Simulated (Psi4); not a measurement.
# CaO (Calcium monoxide): a chain of runs

We compute a geometry optimisation (wB97X-D/def2-SVP), then the harmonic vibrations of CaO (Calcium monoxide). 

The results are computed with Psi4 1.11.

### Step 1. The molecule

CaO: 2 atoms, total charge 0, spin state singlet. SMILES: `[O]=[Ca]`. The shape comes from GFN2-xTB, which is rough for such elements, and wasn't checked as a minimum. The run starts from this shape.

Bond lengths: O1–Ca2 1.846 Å.

### Step 2. A structure relaxation at wB97X-D/def2-SVP (density fitting) (run 1)

File calc.dat:

```
memory 1600 mb

molecule mol {
  O      0.000000     0.000000     0.000000
  Ca     0.000000     0.000000     1.845680
  units angstrom
  symmetry c1
}

set basis def2-SVP
set reference rks
set geom_maxiter 60

E, wfn = optimize('wb97x-d', return_wfn=True)
```

On the command line:

```
psi4 -i calc.dat -o calc.out -n 1
```

calc.out:

```text
Psi4 1.11 release

gradient() will perform analytic gradient computation.

   => Loading Basis Set <=

    Name: DEF2-SVP
    Role: ORBITAL
    Keyword: BASIS

   => WB97X-D: Empirical Dispersion <=

    Chai and Head-Gordon Dispersion Correction

        s6 =       1.000000

         ---------------------------------------------------------
                                   SCF
                              RKS Reference
                        1 Threads,   1525 MiB Core
         ---------------------------------------------------------

  ==> Geometry <==

    Molecular point group: c1
    Full point group: C_inf_v

    Geometry (in Angstrom), charge = 0, multiplicity = 1:

       Center              X                  Y                   Z               Mass
    ------------   -----------------  -----------------  -----------------  -----------------
         O            0.000000000000     0.000000000000    -1.318110127818    15.994914619570
         CA           0.000000000000     0.000000000000     0.527569872182    39.962590863000

  Running in c1 symmetry.

  Rotational constants: A = ************  B =      0.43322  C =      0.43322 [cm^-1]
  Rotational constants: A = ************  B =  12987.54813  C =  12987.54813 [MHz]
  Nuclear repulsion =   45.873799199861296

  Charge       = 0
  Multiplicity = 1
  Electrons    = 28
  Nalpha       = 14
  Nbeta        = 14

  ==> Algorithm <==

  SCF Algorithm Type is DF.
  DIIS enabled.
  MOM disabled.
  Fractional occupation disabled.
  Guess Type is SAD.
  Energy threshold   = 1.00e-08
  Density threshold  = 1.00e-08
  Integral threshold = 1.00e-12

  ==> Primary Basis <==

  Basis Set: DEF2-SVP
    Blend: DEF2-SVP
    Number of shells: 16
    Number of basis functions: 38
    Number of Cartesian functions: 41
    Spherical Harmonics?: true
    Max angular momentum: 2

  ==> DFT Potential <==

   => LibXC <=

    Version 7.1.2

   => Composite Functional: WB97X-D <=

    wB97X-D Hyb-GGA Exchange-Correlation Functional

    Deriv               =              1
    GGA                 =           TRUE
    Meta                =          FALSE

    Exchange Hybrid     =           TRUE
    MP2 Hybrid          =          FALSE

   => Exchange-Correlation Functionals <=

    1.0000   wB97X-D range-separated functional

   => Exact (HF) Exchange <=

    0.7780            HF,LR [omega = 0.2000]
    0.2220               HF

   => LibXC Density Thresholds  <==

    XC_HYB_GGA_XC_WB97X_D:  1.00E-14

   => Molecular Quadrature <=

    Radial Scheme          =       TREUTLER
    Pruning Scheme         =           NONE
    Nuclear Scheme         =       TREUTLER

    Blocking Scheme        =         OCTREE
    BS radius alpha        =              1
    Pruning alpha          =              1
    Radial Points          =             75
    Spherical Points       =            302
    Total Points           =          43725
    Total Blocks           =            422
    Max Points             =            253
    Max Functions          =             38
    Weights Tolerance      =       1.00E-15

   => Loading Basis Set <=

    Name: (DEF2-SVP AUX)
    Role: JKFIT
    Keyword: DF_BASIS_SCF

  ==> Integral Setup <==

  DFHelper Memory: AOs need 0.008 GiB; user supplied 1.077 GiB.
  SCF_SUBTYPE=INCORE selected. In-core MEM_DF algorithm will be used.
  Using in-core AOs.

  ==> MemDFJK: Density-Fitted J/K Matrices <==

    J tasked:                   Yes
    K tasked:                   Yes
    wK tasked:                  Yes
    Omega:                2.000E-01
    Memory [MiB]:              1103
    Algorithm:                 Core
    Schwarz Cutoff:           1E-12
    Mask sparsity (%):       0.5540
    Fitting Condition:        1E-10

   => Auxiliary Basis Set <=

  Basis Set: (DEF2-SVP AUX)
    Blend: DEF2-UNIVERSAL-JKFIT
    Number of shells: 69
    Number of basis functions: 237
    Number of Cartesian functions: 296
    Spherical Harmonics?: true
    Max angular momentum: 4

  Cached 100.0% of DFT collocation blocks in 0.040 [GiB].

  Minimum eigenvalue in the overlap matrix is 4.9944310211E-02.
  Reciprocal condition number of the overlap matrix is 1.7660174607E-02.
    Using symmetric orthogonalization.

  ==> Pre-Iterations <==

  SCF Guess: Superposition of Atomic Densities via on-the-fly atomic UHF (no occupation information).

   -------------------------
    Irrep   Nso     Nmo
   -------------------------
     A         38      38
   -------------------------
    Total      38      38
   -------------------------

  ==> Iterations <==

                           Total Energy        Delta E     RMS |[F,P]|

   @DF-RKS iter SAD:  -751.77264336648398   -7.51773e+02   0.00000e+00
[... 2 lines left out ...]
   @DF-RKS iter   3:  -752.56773449485900   -8.20086e+00   6.53095e-03 DIIS/ADIIS
[... 2 lines left out ...]
   @DF-RKS iter   6:  -752.59676730063245   -1.91754e-03   1.07653e-03 DIIS/ADIIS
[... 2 lines left out ...]
   @DF-RKS iter   9:  -752.59750437026889   -3.10561e-06   1.18119e-05 DIIS
[... 2 lines left out ...]
   @DF-RKS iter  12:  -752.59750568959214   -9.69851e-09   9.38997e-08 DIIS
[... 2 lines left out ...]
  Energy and wave function converged.
[... 35 lines left out ...]
    Nuclear Repulsion Energy =             45.8737991998612955
[... 2 lines left out ...]
    DFT Exchange-Correlation Energy =     -32.7586591208711511
[... 2 lines left out ...]
    Total Energy =                       -752.5975056896315891
[... 16 lines left out ...]
 Dipole Z            :          3.5980987            0.0123143            3.6104129
[... 107 lines left out ...]
	Measures of convergence in internal coordinates in au.
[... 78 lines left out ...]
    Weights Tolerance      =       1.00E-15
[... 54 lines left out ...]
   @DF-RKS iter   1:  -752.59779844768184    1.44406e-02   8.71041e-04 DIIS/ADIIS
[... 2 lines left out ...]
   @DF-RKS iter   4:  -752.59845481282946   -2.38019e-05   4.70747e-05 DIIS
[... 2 lines left out ...]
   @DF-RKS iter   7:  -752.59847488124137   -6.21355e-07   3.04369e-06 DIIS
[... 2 lines left out ...]
   @DF-RKS iter  10:  -752.59847497415194   -1.19030e-10   2.72626e-08 DIIS
[... 8 lines left out ...]
    Final Occupation by Irrep:
[... 10 lines left out ...]
    One-Electron Energy =               -1129.2489325528986228
[... 2 lines left out ...]
    Empirical Dispersion Energy =          -0.0000232154540747
[... 16 lines left out ...]
 Dipole X            :          0.0000000            0.0000000            0.0000000
[... 41 lines left out ...]
    Weights Tolerance      =       1.00E-15
[... 40 lines left out ...]
	   Step    Total Energy     Delta E     Max Force     RMS Force      Max Disp      RMS Disp
[... 82 lines left out ...]
                           Total Energy        Delta E     RMS |[F,P]|
[... 3 lines left out ...]
   @DF-RKS iter   2:  -752.59845443012375    4.39255e-05   3.26526e-04 DIIS/ADIIS
[... 2 lines left out ...]
   @DF-RKS iter   5:  -752.59851813631406   -4.25603e-07   2.98617e-06 DIIS
[... 2 lines left out ...]
   @DF-RKS iter   8:  -752.59851825966325   -2.65197e-09   1.67612e-07 DIIS
[... 2 lines left out ...]
  Energy and wave function converged.
[... 16 lines left out ...]
    Nuclear Repulsion Energy =             47.0169520726644805
[... 2 lines left out ...]
    DFT Exchange-Correlation Energy =     -32.7781371365354630
[... 2 lines left out ...]
    Total Energy =                       -752.5985182598395795
[... 16 lines left out ...]
 Dipole Z            :          3.4901125            0.0120148            3.5021273
[... 75 lines left out ...]
	Measures of convergence in internal coordinates in au.
[... 67 lines left out ...]
    Weights Tolerance      =       1.00E-15
[... 17 lines left out ...]
  ==> Iterations <==

                           Total Energy        Delta E     RMS |[F,P]|

   @DF-RKS iter   0:  -752.59872596673324   -7.52599e+02   6.73222e-05
   @DF-RKS iter   1:  -752.59851745083995    2.08516e-04   1.58549e-05 DIIS
   @DF-RKS iter   2:  -752.59851696377905    4.87061e-07   3.44471e-05 DIIS
   @DF-RKS iter   3:  -752.59851765985445   -6.96075e-07   2.01472e-06 DIIS
   @DF-RKS iter   4:  -752.59851766778445   -7.93000e-09   8.22000e-07 DIIS
   @DF-RKS iter   5:  -752.59851767261819   -4.83374e-09   3.19918e-07 DIIS
   @DF-RKS iter   6:  -752.59851767379882   -1.18064e-09   1.26961e-07 DIIS
   @DF-RKS iter   7:  -752.59851767400096   -2.02135e-10   5.68740e-08 DIIS
   @DF-RKS iter   8:  -752.59851767403075   -2.97860e-11   1.75711e-08 DIIS
   @DF-RKS iter   9:  -752.59851767403279   -2.04636e-12   2.93014e-09 DIIS
  Energy and wave function converged.

  ==> Post-Iterations <==

   Electrons on quadrature grid:
      Ntotal   =   27.9999932176 ; deviation = -6.782e-06

    Orbital Energies [Eh]
    ---------------------

    Doubly Occupied:

       1A   -145.412536     2A    -19.077064     3A    -15.411912
       4A    -12.532269     5A    -12.532269     6A    -12.530507
       7A     -1.789056     8A     -1.082368     9A     -1.064338
      10A     -1.064338    11A     -0.762313    12A     -0.240782
      13A     -0.240782    14A     -0.226954

    Virtual:

      15A     -0.005823    16A      0.098995    17A      0.099247
      18A      0.099247    19A      0.115022    20A      0.126887
      21A      0.126887    22A      0.228921    23A      0.228921
[... 4 lines of this table left out ...]
      36A      2.899171    37A      2.899171    38A      2.936439

    Final Occupation by Irrep:
              A
    DOCC [    14 ]
    NA   [    14 ]
    NB   [    14 ]

  @DF-RKS Final Energy:  -752.59851767403279

   => Energetics <=

    Nuclear Repulsion Energy =             47.0418624014236855
    One-Electron Energy =               -1128.7948862426833330
    Two-Electron Energy =                 361.9330924202960205
    DFT Exchange-Correlation Energy =     -32.7785624085260423
    Empirical Dispersion Energy =          -0.0000238445431483
    VV10 Nonlocal Energy =                  0.0000000000000000
    Total Energy =                       -752.5985176740327915

Computation Completed

Properties will be evaluated at   0.000000,   0.000000,   0.000000 [a0]

Properties computed using the SCF density matrix

 Multipole Moments:

 ------------------------------------------------------------------------------------
     Multipole            Electronic (a.u.)      Nuclear  (a.u.)        Total (a.u.)
 ------------------------------------------------------------------------------------

 L = 1.  Multiply by 2.5417464519 to convert [e a0] to [Debye]
 Dipole X            :         -0.0000000            0.0000000           -0.0000000
 Dipole Y            :          0.0000000            0.0000000            0.0000000
 Dipole Z            :          3.4876940            0.0120085            3.4997025
 Magnitude           :                                                    3.4997025

 ------------------------------------------------------------------------------------

	total time  =          1 seconds =       0.02 minutes

         ------------------------------------------------------------
                                   SCF GRAD
         ------------------------------------------------------------

  ==> Geometry <==

    Molecular point group: c1
    Full point group: C_inf_v

    Geometry (in Angstrom), charge = 0, multiplicity = 1:

       Center              X                  Y                   Z               Mass
    ------------   -----------------  -----------------  -----------------  -----------------
         O            0.000000000000     0.000000000000    -1.285381067842    15.994914619570
         CA           0.000000000000     0.000000000000     0.514470157959    39.962590863000

  Nuclear repulsion =   47.041862401423685

   => Molecular Quadrature <=

    Radial Scheme          =       TREUTLER
    Pruning Scheme         =           NONE
    Nuclear Scheme         =       TREUTLER

    Blocking Scheme        =         OCTREE
    BS radius alpha        =              1
    Pruning alpha          =              1
    Radial Points          =             75
    Spherical Points       =            302
    Total Points           =          43724
    Total Blocks           =            422
    Max Points             =            253
    Max Functions          =             38
    Weights Tolerance      =       1.00E-15

  -Total Gradient:
     Atom            X                  Y                   Z
    ------   -----------------  -----------------  -----------------
       1       -0.000000000000     0.000000000000     0.000551957084
       2        0.000000000000    -0.000000000000     0.000446660976

	total time  =          0 seconds =       0.00 minutes

    			-----------------------------------------

    			 OPTKING 3.0: for geometry optimizations

    			        with contributions from

    			-----------------------------------------

	                            ===> Fragment 1 <==

	 Z (Atomic Numbers)          Masses                          Geom
	       8.000000            15.994915          0.00000000  0.00000000 -2.42901819
	      20.000000            39.962591          0.00000000  0.00000000  0.97220770

	 - Coordinate -           - BOHR/RAD -       - ANG/DEG -
	 R(1,2)           =         3.401226           1.799851

	        --- Internal Coordinate Step in ANG or DEG, aJ/ANG or AJ/DEG ---
	-------------------------------------------------------------------------------
	           Coordinate      Previous         Force          Change          New
	           ----------      --------        ------          ------        ------
	               R(1,2)       1.79985        0.00043        0.00010       1.79995
	-------------------------------------------------------------------------------

	                                 ==> Convergence Check <==

	Measures of convergence in internal coordinates in au.

	Criteria marked as inactive (o), active & met (*), and active & unmet ( ).

	----------------------------------------------------------------------------------------------
	   Step    Total Energy     Delta E     Max Force     RMS Force      Max Disp      RMS Disp
	----------------------------------------------------------------------------------------------
	  Convergence Criteria     1.00e-06 *    3.00e-04 *             o    1.20e-03 *             o
	----------------------------------------------------------------------------------------------
	     4    -752.59851767    5.86e-07 *    5.26e-05 *    5.26e-05 o    1.94e-04 *    1.94e-04 o  ~
	----------------------------------------------------------------------------------------------

Next Geometry in Ang
	Fragment 1 (Ang)

	    O   0.0000000000   0.0000000000  -1.2854323604
	   Ca   0.0000000000   0.0000000000   0.5145214505

    Final optimized geometry and variables:
    Molecular point group: c1
    Full point group: C_inf_v

    Geometry (in Angstrom), charge = 0, multiplicity = 1:

    O            0.000000000000     0.000000000000    -1.285381067842
    CA           0.000000000000     0.000000000000     0.514470157959

    Psi4 run time: 0:00:07.70

[set-up sections that repeat, and orbital energies of the middle runs, are left out above]
```

Standard output:

```text
Optimizer: Optimization complete!
```

Wall time 9 s (1 thread of Intel Xeon at 2.80GHz (Skylake/Cascade Lake), shared host); peak memory 0.27 GiB.

Step by step:

```tsv
step	energy from the first frame kept (eV)	largest force (eV/Å)
0	0.0000	1.2294
1	-0.0264	0.2588
2	-0.0276	0.0515
3	-0.0275	0.0284
```

After the run. Bond lengths: O1–Ca2 1.800 Å.

### Step 3. The harmonic vibrations at wB97X-D/def2-SVP (density fitting) (run 2)

File job.dat:

```
memory 1600 MB

molecule molecule1 {
  O
  Ca 1 r2

  r2 = 1.799851
}

set t 298.15
set rotational_symmetry_number 1

e_tot = frequencies("wb97x-d/def2-SVP")
```

On the command line:

```
psi4 job.dat job.out -n 1
```

job.out, shortened:

```text
[...]
  Running in c2v symmetry.
[...]
  Nuclear repulsion =   47.041868303098418
[...]
  Multiplicity = 1
[...]
  Nalpha       = 14
  Nbeta        = 14
[...]
    Number of basis functions: 38
[...]
   @DF-RKS iter   1:  -752.06001147682412   -2.50749e-01   4.70907e-02 DIIS/ADIIS
[...]
  Running in cs symmetry.
[...]
   @DF-RKS iter  14:  -752.59851767605028   -1.93268e-12   7.95700e-09 DIIS
[...]
  @DF-RKS Final Energy:  -752.59851767605028
   => Energetics <=
    Nuclear Repulsion Energy =             47.0418638532373237
    One-Electron Energy =               -1128.7948903499936932
    Two-Electron Energy =                 361.9330951299500043
    DFT Exchange-Correlation Energy =     -32.7785624647052103
    Empirical Dispersion Energy =          -0.0000238445387398
    VV10 Nonlocal Energy =                  0.0000000000000000
    Total Energy =                       -752.5985176760502782
[...]
 Multipole Moments:
 ------------------------------------------------------------------------------------
     Multipole            Electronic (a.u.)      Nuclear  (a.u.)        Total (a.u.)
 ------------------------------------------------------------------------------------
 L = 1.  Multiply by 2.5417464519 to convert [e a0] to [Debye]
 Dipole X            :          0.0000000            0.0000000            0.0000000
 Dipole Y            :          0.0015172            0.0000052            0.0015224
 Dipole Z            :          3.4876931            0.0120085            3.4997016
 Magnitude           :                                                    3.4997019
[...]
  -Total Gradient:
     Atom            X                  Y                   Z
    ------   -----------------  -----------------  -----------------
       1        0.000000000000     0.000000242625     0.000551956557
       2        0.000000000000     0.000000191705     0.000446660035
[...]
  ==> Harmonic Vibrational Analysis <==
[...]
  Freq [cm^-1]                 829.2979
[...]
  IR activ [km/mol]            154.8460
[...]
  Total E_0, Enthalpy at 0 [K]                                                         -752.59662840 [Eh]
[...]
  Total H, Enthalpy at  298.15 [K]                                                     -752.59325339 [Eh]
[...]
  Total G, Gibbs energy at  298.15 [K]                                                 -752.61811283 [Eh]
[...]
```

Wall time 14 s (1 thread of Intel Xeon at 2.80GHz (Skylake/Cascade Lake), shared host); peak memory 0.31 GiB.

### Step 4. Outcome

```
                                                                          quantity             value
                                  run 1, wB97X-D/def2-SVP: total energy at the end     -752.59852 Eh
                                            run 1, wB97X-D/def2-SVP: dipole moment            8.90 D
                                              run 1, wB97X-D/def2-SVP: HOMO energy          -6.18 eV
                                              run 1, wB97X-D/def2-SVP: LUMO energy          -0.16 eV
                                            run 1, wB97X-D/def2-SVP: HOMO–LUMO gap           6.02 eV
                                              run 1, wB97X-D/def2-SVP: bond length           1.800 Å
                                        run 1, wB97X-D/def2-SVP: dispersion energy      -0.06 kJ/mol
                                      run 2, wB97X-D/def2-SVP: harmonic wavenumber          829 cm⁻¹
                                        run 2, wB97X-D/def2-SVP: zero-point energy        5.0 kJ/mol
run 2, wB97X-D/def2-SVP: ideal-gas entropy at 298.15 K (symmetry number 1 as used)  52.3 cal/(mol K)
```

In words: The optimisation (run 1, wB97X-D/def2-SVP) took 4 steps and changed the energy by -0.028 eV. The one mode (run 2, wB97X-D/def2-SVP) is real, so the shape is a minimum at this level.
